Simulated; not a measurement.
Geometry optimisation, DFT r2SCAN-D3(BJ), scalar-relativistic, plane waves, PAW.

Input:

```yaml
crystal:
  lattice:
    - [6.233853, 0.0, 0.0]
    - [3.116927, 5.398675, 0.0]
    - [0.0, 0.0, 18.3624]
  atoms:
    - { symbol: Mg, position: [0.0, 0.0, 0.05445911] }
    - { symbol: O, position: [0.33333328, 0.83333339, 0.12375724] }
    - { symbol: Mg, position: [-4.0e-08, 0.50000004, 0.05445911] }
    - { symbol: O, position: [0.33333333, 0.33333336, 0.12375724] }
    - { symbol: Mg, position: [0.50000003, 0.0, 0.05445911] }
    - { symbol: O, position: [0.83333331, 0.83333339, 0.12375724] }
    - { symbol: Mg, position: [0.49999999, 0.50000004, 0.05445911] }
    - { symbol: O, position: [0.83333336, 0.33333336, 0.12375724] }
    - { symbol: Mg, position: [0.66666665, 0.66666672, 0.19305537] }
    - { symbol: O, position: [-4.0e-08, 0.50000004, 0.2623535] }
    - { symbol: Mg, position: [0.66666669, 0.16666668, 0.19305537] }
    - { symbol: O, position: [-9.0e-08, 1.00000007, 0.2623535] }
    - { symbol: Mg, position: [0.16666662, 0.66666672, 0.19305537] }
    - { symbol: O, position: [0.49999999, 0.50000004, 0.2623535] }
    - { symbol: Mg, position: [0.16666666, 0.16666668, 0.19305537] }
    - { symbol: O, position: [0.49999994, 1.00000007, 0.2623535] }
    - { symbol: Mg, position: [0.33333333, 0.33333336, 0.33165163] }
    - { symbol: O, position: [0.66666669, 0.16666668, 0.40094977] }
    - { symbol: Mg, position: [0.33333328, 0.83333339, 0.33165163] }
    - { symbol: O, position: [0.66666665, 0.66666672, 0.40094977] }
    - { symbol: Mg, position: [0.83333336, 0.33333336, 0.33165163] }
    - { symbol: O, position: [0.16666666, 0.16666668, 0.40094977] }
    - { symbol: Mg, position: [0.83333331, 0.83333339, 0.33165163] }
    - { symbol: O, position: [0.16666662, 0.66666672, 0.40094977] }
    - { symbol: "N", position: [0.66666665, 0.66666672, 0.47719252] }
    - { symbol: F, position: [0.38888881, 1.22222231, 0.43634819] }
    - { symbol: F, position: [0.53874445, 0.92042424, 0.49927569] }
    - { symbol: F, position: [0.54082571, 0.53875011, 0.49927569] }
basis:
  ecutwfc: 500.0
kpoints:
  mp_grid: { grid: [2, 2, 1] }
hamiltonian:
  xc: r2scan
  dispersion: d3bj
  pseudopotentials: { kind: paw, paw: { folder: soft_1 } }
scf:
  occupations: { method: fermi_dirac, width: 0.02 }
  lower_state_search: "off"
relax:
  f_tol: 0.03
  max_steps: 60
  adjacent_minimum: "off"
  constraints: [{ sites: [0, 1, 2, 3, 4, 5, 6, 7] }]
```

Launched with:

```bash
$ dft run input.yaml --threads 4 --pin off --max-ram 10240MiB --backend cpu --events-out ev --progress --plain --runs-dir out
```

Question: Where does it end, and by what steps?

Answer: It converged. The force dipped under the threshold on the way, but the program's further checks kept it going. Limits of this set-up: coarse k mesh, thin slab, slab without dipole correction, a typed lattice constant that wasn't relaxed here. After 25 steps the energy has fallen by 5.324 eV; F27 moved furthest, 1.92 Å. Parted: Mg17–F26 (2.01 → 2.86 Å). Joined: O18–F26 (1.72 → 1.43 Å).

```csv
step,energy less start (eV),largest force component (eV/Å),accepted
0,0.0000,3.130,yes
1,-2.0327,2.290,yes
2,-3.0136,1.206,yes
3,-3.4542,0.307,yes
4,-3.6502,0.297,yes
5,-3.7422,0.241,yes
6,-3.7926,0.282,yes
7,-3.8461,0.439,yes
8,-3.9414,0.903,yes
9,-4.2236,0.974,yes
10,-4.4239,1.802,yes
11,-4.7052,1.181,yes
12,-4.9069,0.880,yes
13,-5.0336,0.793,yes
14,-5.1569,0.295,yes
15,-5.2266,0.335,yes
16,-5.2673,0.808,yes
17,-5.2894,0.535,yes
18,-5.3145,0.216,yes
19,-5.3200,0.134,yes
20,-5.3206,0.073,yes
21,-5.3232,0.035,yes
22,-5.3235,0.092,yes
23,-5.3240,0.058,yes
24,-5.3242,0.015,yes
25,-5.3242,0.014,yes
```

```xyz
28
Lattice="6.2339 0.0000 0.0000 3.1169 5.3987 0.0000 0.0000 0.0000 18.3624" Properties=species:S:1:pos:R:3
Mg 0.000 0.000 1.000
O 4.675 4.499 2.272
Mg 1.558 2.699 1.000
O 3.117 1.800 2.272
Mg 3.117 0.000 1.000
O 7.792 4.499 2.272
Mg 4.675 2.699 1.000
O 6.234 1.800 2.272
Mg 6.227 3.608 3.562
O 1.529 2.728 4.581
Mg 4.660 0.901 3.569
O 3.089 5.429 4.560
Mg 3.144 3.598 3.628
O 4.724 2.675 4.614
Mg 1.576 0.897 3.617
O 6.265 5.363 4.637
Mg 3.079 1.844 6.118
O 4.684 0.898 6.813
Mg 4.687 4.575 6.117
O 6.270 3.578 6.975
Mg 6.250 1.795 5.914
O 1.520 0.967 6.733
Mg 7.844 4.477 5.954
O 3.151 3.641 6.701
N 6.200 3.340 8.296
F 7.850 6.266 8.239
F 7.501 3.582 8.781
F 5.508 4.476 8.813
```

Whether the end is a true minimum wasn't checked by a vibrational analysis.

Run time: 11 min on 4 threads of Arm Neoverse V2, on a shared host, peak memory 2.8 GiB.
